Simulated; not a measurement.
# BeTeO3: from a guess to a relaxed structure, part 2 of 3

Aim: relax a trial structure of BeTeO3 and see where it ends.

DFT PBE, scalar-relativistic, plane waves, PAW. Earlier steps stand in the parts before.

### Step 4. Relaxation on the finer mesh

The end of the coarse run is made exact in the group found at a tolerance of 0.06 Å and reduced to its primitive cell.

input.yaml

```yaml
crystal:
  lattice:
    - [2.0380371842, 1.1766613169, 4.5563602903]
    - [-2.0380371842, 1.1766613169, 4.5563602903]
    - [0.0, -2.3533226338, 4.5563602903]
  atoms:
    - { symbol: Be, position: [0.0, 0.0, 0.0] }
    - { symbol: Te, position: [0.5, 0.5, 0.5] }
    - { symbol: O, position: [0.5, 0.5, 0.0] }
    - { symbol: O, position: [0.0, 0.5, 0.5] }
    - { symbol: O, position: [0.5, 0.0, 0.5] }
basis:
  ecutwfc: 420
kpoints:
  mp_grid: { grid: [12, 12, 12] }
hamiltonian:
  xc: pbe
scf:
  occupations: { method: gaussian, width: 0.1 }
output:
  forces: true
  stress: true
  eigenvalues: true
  write_density: true
  write_potential: true
  elf: true
  volumetric_format: npy
relax:
  adjacent_minimum: "off"
  f_tol: 0.01
  max_steps: 80
  cell: { stress_tol: 0.05 }
```

Launch:

```bash
> dft run input.yaml --threads 1 --pin off --max-ram 2560MiB --backend cpu --events-out ev --progress --plain --runs-dir out
```

What it wrote:

```text
Warning: RAYON_NUM_THREADS=1 ignored (pool sized by the plan → 1); use --threads N
[... 10 set-up lines as earlier in the session ...]
Crystal: 5 atoms, lattice volume = 65.559 Å³
Basis set: ecut = 420 eV, 1275 PW (Γ), exchange–correlation on 72×72×72 points (8 copies of the dense FFT grid, shifted against one another)
Bands: 23, of which v1, the nominal top of the filled ones, is band 18 counted from 1 (17 counted from 0)
[... 1 set-up line as earlier in the session ...]
Space group: R-3m (ITA 166), of the structure as read, at distance tolerance 4.0e-5 Å
k-points: 189 of 1728
[... 10 set-up lines as earlier in the session ...]
SCF iter   1: F=—  HF=-8765.406916 eV  |F-HF|=—  |Δ(HF+E_count)|=         —  Δρ=1.30e-2  dr2=6.59e-2  ethr=1.77e-3  ⟨swp⟩=6.1  Hψ=21812  notcnv=0
preconditioner: auto → Kerker (q_TF=auto, 2.469 Å⁻¹)  [metal: Δε(μ)=0.004 eV  Ē_g=10.192 eV  σ=0.100 eV  W_gap=0.02  n_scr=14 (ndim 8)  ℏωp=23.4 eV  f_vac=0.003  D(μ)=2.49/eV (n_scr^D=20)]
SCF iter   2: F=—  HF=-8765.398767 eV  |F-HF|=—  |Δ(HF+E_count)|=   8.15e-3  Δρ=5.57e-3  dr2=1.65e-2  ethr=1.83e-4  ⟨swp⟩=1.0  Hψ=5861  notcnv=0
SCF iter   3: F=—  HF=-8765.396864 eV  |F-HF|=—  |Δ(HF+E_count)|=   1.90e-3  Δρ=7.39e-4  dr2=7.75e-4  ethr=4.59e-5  ⟨swp⟩=1.0  Hψ=4267  notcnv=0
SCF iter   4: F=—  HF=-8765.396863 eV  |F-HF|=—  |Δ(HF+E_count)|=   8.91e-8  Δρ=2.61e-4  dr2=6.76e-5  ethr=2.15e-6  ⟨swp⟩=2.2  Hψ=7330  notcnv=0
SCF iter   5: F=—  HF=-8765.396849 eV  |F-HF|=—  |Δ(HF+E_count)|=   1.43e-5  Δρ=7.02e-5  dr2=2.87e-6  ethr=1.88e-7  ⟨swp⟩=2.1  Hψ=6263  notcnv=0
SCF iter   6: F=—  HF=-8765.396851 eV  |F-HF|=—  |Δ(HF+E_count)|=   1.54e-6  Δρ=2.08e-5  dr2=3.63e-7  ethr=7.96e-9  ⟨swp⟩=2.2  Hψ=6649  notcnv=0
SCF iter   7: F=-8765.396851 eV  HF=-8765.396851 eV  |F-HF|=5.79e-9  |Δ(HF+E_count)|=   2.99e-7  Δρ=6.07e-6  dr2=3.22e-8  ethr=2.78e-10  ⟨swp⟩=10.8  Hψ=30226  notcnv=0
SCF 1 converged in 7 iterations: F = -8765.396851 eV  dr2 = 3.22e-8
relax step   1: F+E_penalty+E_count = -8765.39685099 eV  Δ(F+E_penalty+E_count) = +0.000e0 eV  max|allowed force component| = 4.038e-29 eV/Å  Δτ_max = 0.0000 Å  P = -0.054 GPa  Ω = 65.559 Å³  (7 SCF iters, dr2 threshold 1.00e-7 eV, accepted)
Crystal: 5 atoms, lattice volume = 65.298 Å³
[... 2 set-up lines as earlier in the session ...]
iter 1 solved again at ethr=1.80e-6 eV; its pass at ethr=3.10e-3 eV (dr2=6.47e-4 eV) is discarded
SCF iter   1: F=—  HF=-8765.399000 eV  |F-HF|=—  |Δ(HF+E_count)|=         —  Δρ=9.01e-4  dr2=5.94e-4  ethr=1.80e-6  ⟨swp⟩=2.0  Hψ=23266  notcnv=0
preconditioner: auto → Kerker (q_TF=auto, 2.471 Å⁻¹)  [metal: Δε(μ)=0.008 eV  Ē_g=10.190 eV  σ=0.100 eV  W_gap=0.05  n_scr=14 (ndim 8)  ℏωp=23.4 eV  f_vac=0.000  D(μ)=2.32/eV (n_scr^D=14)]
SCF iter   2: F=—  HF=-8765.398941 eV  |F-HF|=—  |Δ(HF+E_count)|=   5.90e-5  Δρ=4.14e-4  dr2=1.69e-4  ethr=1.65e-6  ⟨swp⟩=1.0  Hψ=4347  notcnv=0
SCF iter   3: F=—  HF=-8765.398904 eV  |F-HF|=—  |Δ(HF+E_count)|=   3.66e-5  Δρ=7.65e-5  dr2=1.13e-5  ethr=4.70e-7  ⟨swp⟩=1.0  Hψ=4347  notcnv=0
SCF iter   4: F=—  HF=-8765.398903 eV  |F-HF|=—  |Δ(HF+E_count)|=   1.24e-6  Δρ=2.95e-5  dr2=7.00e-7  ethr=3.13e-8  ⟨swp⟩=2.0  Hψ=5324  notcnv=0
iter 5 did not close the SCF: its close was put off for the readings that it lacked (scf_convergence_deferred on its scf_iter line)
SCF iter   5: F=-8765.398903 eV  HF=-8765.398903 eV  |F-HF|=5.51e-8  |Δ(HF+E_count)|=   9.50e-8  Δρ=1.27e-5  dr2=1.53e-7  ethr=1.94e-9  ⟨swp⟩=2.1  Hψ=7514  notcnv=0
SCF iter   6: F=-8765.398903 eV  HF=-8765.398903 eV  |F-HF|=2.14e-9  |Δ(HF+E_count)|=   8.07e-9  Δρ=3.08e-6  dr2=9.49e-9  ethr=4.24e-10  ⟨swp⟩=6.7  Hψ=29087  notcnv=0
SCF 2 converged in 6 iterations: F = -8765.398903 eV  dr2 = 9.49e-9
relax step   2: F+E_penalty+E_count = -8765.39890287 eV  Δ(F+E_penalty+E_count) = -2.052e-3 eV  max|allowed force component| = 8.099e-30 eV/Å  Δτ_max = 0.0000 Å  P = +0.314 GPa  Ω = 65.298 Å³  energy of the carried Pulay correction = +1.016e-3 eV  (6 SCF iters, dr2 threshold 5.00e-7 eV, accepted)
Crystal: 5 atoms, lattice volume = 65.552 Å³
iter 1 solved again at ethr=3.92e-6 eV; its pass at ethr=3.10e-3 eV (dr2=1.41e-3 eV) is discarded
SCF iter   1: F=—  HF=-8765.398833 eV  |F-HF|=—  |Δ(HF+E_count)|=         —  Δρ=1.10e-3  dr2=1.38e-3  ethr=3.92e-6  ⟨swp⟩=2.0  Hψ=23350  notcnv=0
preconditioner: auto → Kerker (q_TF=auto, 2.469 Å⁻¹)  [metal: Δε(μ)=0.008 eV  Ē_g=10.162 eV  σ=0.100 eV  W_gap=0.05  n_scr=14 (ndim 8)  ℏωp=23.4 eV  f_vac=0.000  D(μ)=2.40/eV (n_scr^D=20)]
SCF iter   2: F=—  HF=-8765.398675 eV  |F-HF|=—  |Δ(HF+E_count)|=   1.58e-4  Δρ=5.63e-4  dr2=4.99e-4  ethr=3.84e-6  ⟨swp⟩=1.0  Hψ=4347  notcnv=0
SCF iter   3: F=—  HF=-8765.398568 eV  |F-HF|=—  |Δ(HF+E_count)|=   1.07e-4  Δρ=1.15e-4  dr2=1.67e-5  ethr=1.38e-6  ⟨swp⟩=1.0  Hψ=4347  notcnv=0
SCF iter   4: F=—  HF=-8765.398568 eV  |F-HF|=—  |Δ(HF+E_count)|=   7.89e-7  Δρ=3.85e-5  dr2=1.18e-6  ethr=4.65e-8  ⟨swp⟩=1.4  Hψ=4677  notcnv=0
iter 5 did not close the SCF: its close was put off for the readings that it lacked (scf_convergence_deferred on its scf_iter line)
SCF iter   5: F=-8765.398568 eV  HF=-8765.398568 eV  |F-HF|=1.23e-8  |Δ(HF+E_count)|=   2.59e-7  Δρ=1.27e-5  dr2=1.83e-7  ethr=3.27e-9  ⟨swp⟩=2.2  Hψ=6112  notcnv=0
SCF iter   6: F=-8765.398568 eV  HF=-8765.398568 eV  |F-HF|=1.52e-9  |Δ(HF+E_count)|=   2.22e-8  Δρ=2.45e-6  dr2=5.37e-9  ethr=5.08e-10  ⟨swp⟩=6.8  Hψ=29104  notcnv=0
SCF 3 converged in 6 iterations: F = -8765.398568 eV  dr2 = 5.37e-9
relax step   3: F+E_penalty+E_count = -8765.39856781 eV  Δ(F+E_penalty+E_count) = +3.351e-4 eV  max|allowed force component| = 5.890e-29 eV/Å  Δτ_max = 0.0000 Å  P = -0.174 GPa  Ω = 65.552 Å³  energy of the carried Pulay correction = +3.080e-4 eV  (6 SCF iters, dr2 threshold 5.00e-7 eV, accepted)
Crystal: 5 atoms, lattice volume = 65.456 Å³
iter 1 solved again at ethr=2.54e-7 eV; its pass at ethr=3.10e-3 eV (dr2=9.16e-5 eV) is discarded
SCF iter   1: F=—  HF=-8765.398968 eV  |F-HF|=—  |Δ(HF+E_count)|=         —  Δρ=2.70e-4  dr2=8.68e-5  ethr=2.54e-7  ⟨swp⟩=2.0  Hψ=22826  notcnv=0
preconditioner: auto → Kerker (q_TF=auto, 2.470 Å⁻¹)  [metal: Δε(μ)=0.007 eV  Ē_g=10.166 eV  σ=0.100 eV  W_gap=0.04  n_scr=14 (ndim 8)  ℏωp=23.4 eV  f_vac=0.000  D(μ)=2.35/eV (n_scr^D=14)]
SCF iter   2: F=—  HF=-8765.398944 eV  |F-HF|=—  |Δ(HF+E_count)|=   2.42e-5  Δρ=1.43e-4  dr2=3.29e-5  ethr=2.41e-7  ⟨swp⟩=1.0  Hψ=4347  notcnv=0
SCF iter   3: F=—  HF=-8765.398937 eV  |F-HF|=—  |Δ(HF+E_count)|=   6.47e-6  Δρ=3.02e-5  dr2=8.83e-7  ethr=9.13e-8  ⟨swp⟩=1.0  Hψ=4347  notcnv=0
iter 4 did not close the SCF: its close was put off for the readings that it lacked (scf_convergence_deferred on its scf_iter line)
SCF iter   4: F=-8765.398937 eV  HF=-8765.398937 eV  |F-HF|=5.71e-9  |Δ(HF+E_count)|=   1.15e-8  Δρ=8.71e-6  dr2=6.56e-8  ethr=2.45e-9  ⟨swp⟩=2.2  Hψ=5872  notcnv=0
iter 5 did not close the SCF: its close was put off for the readings that it lacked (scf_convergence_deferred on its scf_iter line)
SCF iter   5: F=-8765.398937 eV  HF=-8765.398937 eV  |F-HF|=5.53e-10  |Δ(HF+E_count)|=   1.40e-8  Δρ=3.15e-6  dr2=1.06e-8  ethr=1.82e-10  ⟨swp⟩=2.3  Hψ=6725  notcnv=0
SCF iter   6: F=-8765.398937 eV  HF=-8765.398937 eV  |F-HF|=2.89e-10  |Δ(HF+E_count)|=   1.94e-9  Δρ=8.24e-7  dr2=6.20e-10  ethr=2.94e-11  ⟨swp⟩=5.5  Hψ=24435  notcnv=0
SCF 4 converged in 6 iterations: F = -8765.398937 eV  dr2 = 6.20e-10
relax step   4: F+E_penalty+E_count = -8765.39893711 eV  Δ(F+E_penalty+E_count) = -3.693e-4 eV  max|allowed force component| = 1.607e-28 eV/Å  Δτ_max = 0.0000 Å  P = -0.001 GPa  Ω = 65.456 Å³  energy of the carried Pulay correction = +5.969e-4 eV  (6 SCF iters, dr2 threshold 1.25e-7 eV, accepted)
[... 1 set-up line as earlier in the session ...]
iter 1 solved again at ethr=1.23e-7 eV; its pass at ethr=3.10e-3 eV (dr2=4.45e-5 eV) is discarded
SCF iter   1: F=—  HF=-8765.398373 eV  |F-HF|=—  |Δ(HF+E_count)|=         —  Δρ=1.04e-4  dr2=3.16e-7  ethr=1.23e-7  ⟨swp⟩=3.1  Hψ=33249  notcnv=0
preconditioner: auto → Kerker (q_TF=auto, 2.470 Å⁻¹)  [metal: Δε(μ)=0.009 eV  Ē_g=10.167 eV  σ=0.100 eV  W_gap=0.05  n_scr=14 (ndim 8)  ℏωp=23.4 eV  f_vac=0.000  D(μ)=2.36/eV (n_scr^D=14)]
SCF iter   2: F=—  HF=-8765.398405 eV  |F-HF|=—  |Δ(HF+E_count)|=   3.14e-5  Δρ=5.27e-5  dr2=7.93e-8  ethr=8.78e-10  ⟨swp⟩=2.5  Hψ=7223  notcnv=0
SCF iter   3: F=—  HF=-8765.398420 eV  |F-HF|=—  |Δ(HF+E_count)|=   1.57e-5  Δρ=1.96e-6  dr2=1.83e-9  ethr=2.20e-10  ⟨swp⟩=2.0  Hψ=6775  notcnv=0
SCF iter   4: F=—  HF=-8765.398420 eV  |F-HF|=—  |Δ(HF+E_count)|=   2.44e-9  Δρ=5.07e-7  dr2=9.42e-11  ethr=5.07e-12  ⟨swp⟩=2.4  Hψ=6440  notcnv=0
iter 5 did not close the SCF: its close was put off for the readings that it lacked (scf_convergence_deferred on its scf_iter line)
SCF iter   5: F=-8765.398420 eV  HF=-8765.398420 eV  |F-HF|=5.46e-12  |Δ(HF+E_count)|=  1.09e-11  Δρ=1.34e-7  dr2=1.81e-11  ethr=1.00e-12  ⟨swp⟩=1.0  Hψ=4348  notcnv=0
SCF iter   6: F=-8765.398420 eV  HF=-8765.398420 eV  |F-HF|=1.82e-12  |Δ(HF+E_count)|=  9.09e-12  Δρ=4.66e-8  dr2=2.92e-12  ethr=1.00e-12  ⟨swp⟩=4.9  Hψ=20665  notcnv=0
SCF 5 converged in 6 iterations: F = -8765.398420 eV  dr2 = 2.92e-12
relax step   5: F+E_penalty+E_count = -8765.39842021 eV  Δ(F+E_penalty+E_count) = +5.169e-4 eV  max|allowed force component| = 1.073e-28 eV/Å  Δτ_max = 0.0000 Å  P = -0.012 GPa  Ω = 65.456 Å³  stress off target by 6.72e-2 GPa  SCF on the basis re-selected at this cell (its energy is not comparable with the rows above)  (6 SCF iters)
basis re-selected at this cell: Δ(F+E_penalty+E_count) = +5.169e-4 eV, ΔP = -0.011 GPa vs the last step (what re-selecting the basis moved, of the pressure what is left beyond the Pulay correction that the steps carried, after the strain that the cell walked since its last selection, with what the two solves' SCF thresholds leave and, on support functions, any second-order correction that the steps lacked; it is no measure of the basis error at this ecutwfc). This SCF's stress stands 6.72e-2 GPa from its target on what of the cell is left free (relax.cell.stress_tol is 5.00e-2 GPa) and its largest allowed force component is 1.07e-28 eV/Å (relax.f_tol is 1.00e-2 eV/Å): not within both, so this SCF does not close the relaxation
Crystal: 5 atoms, lattice volume = 65.444 Å³
iter 1 solved again at ethr=5.81e-8 eV; its pass at ethr=3.10e-3 eV (dr2=2.09e-5 eV) is discarded
SCF iter   1: F=—  HF=-8765.398509 eV  |F-HF|=—  |Δ(HF+E_count)|=         —  Δρ=1.44e-4  dr2=1.93e-5  ethr=5.81e-8  ⟨swp⟩=2.0  Hψ=22828  notcnv=0
preconditioner: auto → Kerker (q_TF=auto, 2.470 Å⁻¹)  [metal: Δε(μ)=0.011 eV  Ē_g=10.168 eV  σ=0.100 eV  W_gap=0.06  n_scr=14 (ndim 8)  ℏωp=23.4 eV  f_vac=0.000  D(μ)=2.37/eV (n_scr^D=14)]
SCF iter   2: F=—  HF=-8765.398495 eV  |F-HF|=—  |Δ(HF+E_count)|=   1.40e-5  Δρ=6.73e-5  dr2=5.99e-6  ethr=5.37e-8  ⟨swp⟩=1.0  Hψ=4347  notcnv=0
SCF iter   3: F=—  HF=-8765.398492 eV  |F-HF|=—  |Δ(HF+E_count)|=   2.36e-6  Δρ=1.27e-5  dr2=3.33e-7  ethr=1.66e-8  ⟨swp⟩=1.0  Hψ=4347  notcnv=0
SCF iter   4: F=—  HF=-8765.398492 eV  |F-HF|=—  |Δ(HF+E_count)|=   3.52e-8  Δρ=5.12e-6  dr2=2.03e-8  ethr=9.25e-10  ⟨swp⟩=1.8  Hψ=4786  notcnv=0
iter 5 did not close the SCF: its close was put off for the readings that it lacked (scf_convergence_deferred on its scf_iter line)
SCF iter   5: F=-8765.398492 eV  HF=-8765.398492 eV  |F-HF|=1.40e-9  |Δ(HF+E_count)|=   3.16e-9  Δρ=1.95e-6  dr2=4.04e-9  ethr=5.63e-11  ⟨swp⟩=2.4  Hψ=7672  notcnv=0
SCF iter   6: F=-8765.398492 eV  HF=-8765.398492 eV  |F-HF|=1.15e-10  |Δ(HF+E_count)|=  1.66e-10  Δρ=4.90e-7  dr2=2.31e-10  ethr=1.12e-11  ⟨swp⟩=5.3  Hψ=23800  notcnv=0
SCF 6 converged in 6 iterations: F = -8765.398492 eV  dr2 = 2.31e-10
relax step   6: F+E_penalty+E_count = -8765.39849229 eV  Δ(F+E_penalty+E_count) = -7.208e-5 eV  max|allowed force component| = 1.935e-29 eV/Å  Δτ_max = 0.0000 Å  P = -0.001 GPa  Ω = 65.444 Å³  energy of the carried Pulay correction = +6.126e-5 eV  (6 SCF iters, dr2 threshold 1.13e-8 eV, accepted)
iter 1 solved again at ethr=1.22e-7 eV; its pass at ethr=3.10e-3 eV (dr2=4.38e-5 eV) is discarded
SCF iter   1: F=—  HF=-8765.398430 eV  |F-HF|=—  |Δ(HF+E_count)|=         —  Δρ=5.08e-5  dr2=3.77e-8  ethr=1.22e-7  ⟨swp⟩=3.1  Hψ=33260  notcnv=0
preconditioner: auto → Kerker (q_TF=auto, 2.470 Å⁻¹)  [metal: Δε(μ)=0.011 eV  Ē_g=10.167 eV  σ=0.100 eV  W_gap=0.06  n_scr=14 (ndim 8)  ℏωp=23.4 eV  f_vac=0.000  D(μ)=2.37/eV (n_scr^D=14)]
SCF iter   2: F=—  HF=-8765.398430 eV  |F-HF|=—  |Δ(HF+E_count)|=   2.73e-7  Δρ=2.58e-5  dr2=9.63e-9  ethr=1.05e-10  ⟨swp⟩=2.5  Hψ=8012  notcnv=0
SCF iter   3: F=—  HF=-8765.398435 eV  |F-HF|=—  |Δ(HF+E_count)|=   4.99e-6  Δρ=1.65e-6  dr2=3.83e-10  ethr=2.67e-11  ⟨swp⟩=2.2  Hψ=5966  notcnv=0
SCF iter   4: F=—  HF=-8765.398435 eV  |F-HF|=—  |Δ(HF+E_count)|=   1.54e-8  Δρ=2.65e-7  dr2=5.14e-11  ethr=1.06e-12  ⟨swp⟩=2.3  Hψ=6426  notcnv=0
iter 5 did not close the SCF: its close was put off for the readings that it lacked (scf_convergence_deferred on its scf_iter line)
SCF iter   5: F=-8765.398435 eV  HF=-8765.398435 eV  |F-HF|=0.00e0  |Δ(HF+E_count)|=  2.73e-11  Δρ=7.05e-8  dr2=6.87e-12  ethr=1.00e-12  ⟨swp⟩=1.0  Hψ=4347  notcnv=0
iter 6 did not close the SCF: its close was put off for the readings that it lacked (scf_convergence_deferred on its scf_iter line)
SCF iter   6: F=-8765.398435 eV  HF=-8765.398435 eV  |F-HF|=5.46e-12  |Δ(HF+E_count)|=  1.82e-12  Δρ=2.60e-8  dr2=2.87e-13  ethr=1.00e-12  ⟨swp⟩=1.0  Hψ=4347  notcnv=0
iter 7 did not close the SCF: its close was put off for the readings that it lacked (scf_convergence_deferred on its scf_iter line)
SCF iter   7: F=-8765.398435 eV  HF=-8765.398435 eV  |F-HF|=1.82e-12  |Δ(HF+E_count)|=  1.82e-12  Δρ=7.39e-9  dr2=2.47e-14  ethr=1.00e-12  ⟨swp⟩=1.0  Hψ=4347  notcnv=0
iter 8 did not close the SCF: its close was put off for the readings that it lacked (scf_convergence_deferred on its scf_iter line)
SCF iter   8: F=-8765.398435 eV  HF=-8765.398435 eV  |F-HF|=0.00e0  |Δ(HF+E_count)|=  1.82e-12  Δρ=1.93e-9  dr2=3.83e-15  ethr=1.00e-12  ⟨swp⟩=1.0  Hψ=4347  notcnv=0
SCF iter   9: F=-8765.398435 eV  HF=-8765.398435 eV  |F-HF|=3.64e-12  |Δ(HF+E_count)|=  1.82e-12  Δρ=1.12e-9  dr2=1.05e-15  ethr=1.00e-12  ⟨swp⟩=2.3  Hψ=12581  notcnv=0
SCF 7 converged in 9 iterations: F = -8765.398435 eV  dr2 = 1.05e-15
relax step   7: F+E_penalty+E_count = -8765.39843532 eV  Δ(F+E_penalty+E_count) = +5.697e-5 eV  max|allowed force component| = 2.672e-29 eV/Å  Δτ_max = 0.0000 Å  P = -0.002 GPa  Ω = 65.444 Å³  stress off target by 8.81e-3 GPa  SCF on the basis re-selected at this cell (its energy is not comparable with the rows above)  (9 SCF iters)
basis re-selected at this cell: Δ(F+E_penalty+E_count) = +5.697e-5 eV, ΔP = -0.001 GPa vs the last step (what re-selecting the basis moved, of the pressure what is left beyond the Pulay correction that the steps carried, after the strain that the cell walked since its last selection, with what the two solves' SCF thresholds leave and, on support functions, any second-order correction that the steps lacked; it is no measure of the basis error at this ecutwfc). This SCF's stress stands 8.81e-3 GPa from its target on what of the cell is left free (relax.cell.stress_tol is 5.00e-2 GPa) and its largest allowed force component is 2.67e-29 eV/Å (relax.f_tol is 1.00e-2 eV/Å): within both
SCF converged after 9 iterations
Free energy (F): -8765.398435 eV
Harris-Foulkes:  -8765.398435 eV  (|F-HF|=3.64e-12)
Internal energy: -8765.386594 eV  (E = F + TS)
E sigma→0 (E₀):  -8765.392515 eV
Entropy (-TS):   -0.011841 eV (-2.368 meV/atom)
Fermi energy:    8.098986 eV
--- Per-component energies (eV) ---
  E_band       = -286.581216
  E_kinetic    = 711.894748
  E_local      = -2312.714178  (includes V_loc(G=0)·N_el)
  E_nonlocal   = -162.786085
  E_hartree    = 1180.163486
  E_xc         = -360.991196
  E_vxc        = -401.616806  (∫ρ·V_xc dr)
  E_paw        = -5190.382063  (= ΣΔE_a)
  E_vpaw       = -481.692590  (= ΣTr[D̂ρ^β])
  E_aug_tail   = 0.006724  (compensation charges beyond the density's cutoff)
  E_ewald      = -2630.578030
  E_smearing   = -0.011841  (= −TS)
  E_closure    = -0.000000  (closes the sum)
  Σ components = -8765.398435   (vs F -8765.398435, Δ=0.00e0)
--- Forces (eV/Å), atoms counted from 1 ---
  atom   1  Be    -0.00000000    -0.00000000    -0.00000000
  atom   2  Te    -0.00000000     0.00000000    -0.00000000
  atom   3  O     -0.00000000     0.00000000     0.00000000
  atom   4  O     -0.00000000    -0.00000000    -0.00000000
  atom   5  O      0.00000000    -0.00000000     0.00000000
  max |Σ_I F_I| component: 3.47e-29 eV/Å
--- Stress (GPa, compression-positive) ---
        0.001779       0.000000       0.000000
        0.000000       0.001779      -0.000000
        0.000000      -0.000000      -0.008805
  P = ⅓ Tr σ = -0.0017 GPa (-0.017 kbar)
--- Band table (eV; the first three rows and the last of 189) ---
  k-point 0: bands = ["-29.6672", "-29.5921", "-29.5921", "-29.3715", "-29.3715", "-13.1190", "-8.6159", "-8.6159", "-2.7511", "-0.5622", "1.1811", "1.1811", "1.3541", "4.8557", "4.8557", "8.2941", "9.4709", "9.4709", "9.7260", "9.7260", "9.7958", "11.4165", "13.3877"]
  k-point 1: bands = ["-29.6671", "-29.5921", "-29.5921", "-29.3715", "-29.3713", "-13.0729", "-8.7382", "-8.6314", "-2.7473", "-0.4120", "1.1822", "1.2898", "1.4468", "4.7726", "4.8269", "8.1926", "9.1264", "9.3597", "9.4371", "9.6774", "10.3052", "11.3477", "13.0319"]
  k-point 2: bands = ["-29.6668", "-29.5923", "-29.5922", "-29.3714", "-29.3708", "-12.9366", "-9.0707", "-8.6731", "-2.7281", "-0.0374", "1.1999", "1.6069", "1.7301", "4.5697", "4.7484", "7.8664", "8.4464", "8.8937", "9.3739", "9.5601", "10.8841", "11.1727", "12.4183"]
  k-point 188: bands = ["-29.6664", "-29.5918", "-29.5918", "-29.3715", "-29.3715", "-13.0430", "-8.6439", "-8.6439", "-4.3166", "0.3683", "1.2337", "1.2337", "4.5644", "5.6312", "5.6312", "7.2688", "8.1737", "8.1737", "8.2957", "9.4781", "9.4781", "10.7719", "11.7467"]
--- Relaxed structure (5 steps of the walk, 5 accepted, 2 SCFs on fresh bases) ---
  F+E_penalty+E_count = -8765.39843532 eV   max|allowed force component| = 2.672e-29 eV/Å   (the final SCF, on the basis selected at the relaxed cell)
  cell:  # Å, volume = 65.4437 Å³
    - [2.0448730474213304, 1.1806080043873157, 4.517980506006127]
    - [-2.0448730474213304, 1.1806080043873157, 4.517980506006127]
    - [-3.3392515417498716e-32, -2.3612160087746314, 4.517980506006127]
  atoms:
    - { symbol: Be, position: [-1.469323828202484e-34, 1.52536738886259e-34, -2.432822173284556e-35] }
    - { symbol: Te, position: [0.5000000000000001, 0.5000000000000001, 0.5000000000000001] }
    - { symbol: O, position: [0.5, 0.5, 0.0] }
    - { symbol: O, position: [0.0, 0.5, 0.5] }
    - { symbol: O, position: [0.5, 0.0, 0.5] }
```

Run time: 2.1 min. Hardware: 1 thread of Arm Neoverse V1, shared host; peak memory 0.53 GiB.

The steps of the relaxation:

| step | E - E(step 1) (eV/cell) | largest force component (eV/Å) | pressure (GPa) | volume (Å³) |
| --- | --- | --- | --- | --- |
| 1 | 0.0000 | 0.0000 | -0.05 | 65.56 |
| 2 | -0.0021 | 0.0000 | 0.31 | 65.30 |
| 3 | -0.0017 | 0.0000 | -0.17 | 65.55 |
| 4 | -0.0021 | 0.0000 | 0.00 | 65.46 |
| 5 | -0.0016 | 0.0000 | -0.01 | 65.46 |
| 6 | -0.0016 | 0.0000 | 0.00 | 65.44 |
| 7 | -0.0016 | 0.0000 | 0.00 | 65.44 |

Step 1 is the start. Steps 5, 7 each repeat the geometry before them on a plane-wave basis chosen anew, so the energy can jump there without any move.

Lengths and angles in the start's conventional setting:

|  | before | after | change |
| --- | --- | --- | --- |
| a (Å) | 4.076 | 4.090 | +0.3 % |
| b (Å) | 4.076 | 4.090 | +0.3 % |
| c (Å) | 13.669 | 13.554 | -0.8 % |
| volume (Å³/atom) | 13.11 | 13.09 | -0.2 % |
| shortest distance (Å) | 2.038 | 2.045 | +0.3 % |
| space group (0.01 Å) | R-3m | R-3m | same |

The run keeps the 12 symmetry operations of the start, so it could not have lowered the symmetry.

The maps below are laid out on this run's own conventional cell (a, b, c = 4.090, 4.090, 13.554 Å).

Density in a lattice plane of the grid's cell (edges 4.09 and 13.55 Å, at 0.000 of the third edge), which holds Be and Te and O.

Ten even steps from '0' (0.03 e/Å³) to '9' (17.52 e/Å³):
```
00000000
00000000
00000000
00000000
00000000
00000000
00000000
00000000
10000000
93000003
10000000
00000000
00000000
00000000
00000000
00000000
00000000
00000000
00000000
00014100
```
Columns run along the first of these edges and rows up along the second, over one cell in 8 and 20 even steps from the bottom left corner. Atoms in the plane (fractional): Be at (0.00, 0.00), Te at (1.00, 0.50), O at (0.50, 0.00).

ELF in the same plane.

Values, 12 rows by 6 columns:
```
0.12 0.10 0.15 0.27 0.15 0.10
0.07 0.27 0.70 0.68 0.70 0.27
0.02 0.09 0.15 0.16 0.15 0.09
0.10 0.67 0.84 0.16 0.84 0.67
0.23 0.22 0.14 0.05 0.14 0.22
0.38 0.35 0.69 0.13 0.69 0.35
0.23 0.22 0.14 0.05 0.14 0.22
0.10 0.67 0.84 0.16 0.84 0.67
0.02 0.09 0.15 0.16 0.15 0.09
0.07 0.27 0.70 0.68 0.70 0.27
0.12 0.10 0.15 0.27 0.15 0.10
0.00 0.26 0.83 0.32 0.83 0.26
```
Columns run along the first of these edges and rows up along the second, over one cell in 6 and 12 even steps from the bottom left corner. Atoms in the plane (fractional): Be at (0.00, 0.00), Te at (1.00, 0.50), O at (0.50, 0.00).

Both are smooth fields of the valence electrons: close to the nuclei they are not physical.

Outside the cores ELF peaks at 0.85 beside O, off the lines to its neighbours, 0.6 Å from O; 0.85 in the shell around O, 0.6 Å from O; 0.72 beside Te, off the lines to its neighbours, 1.3 Å from Te.

(Continued in part 3 of 3.)
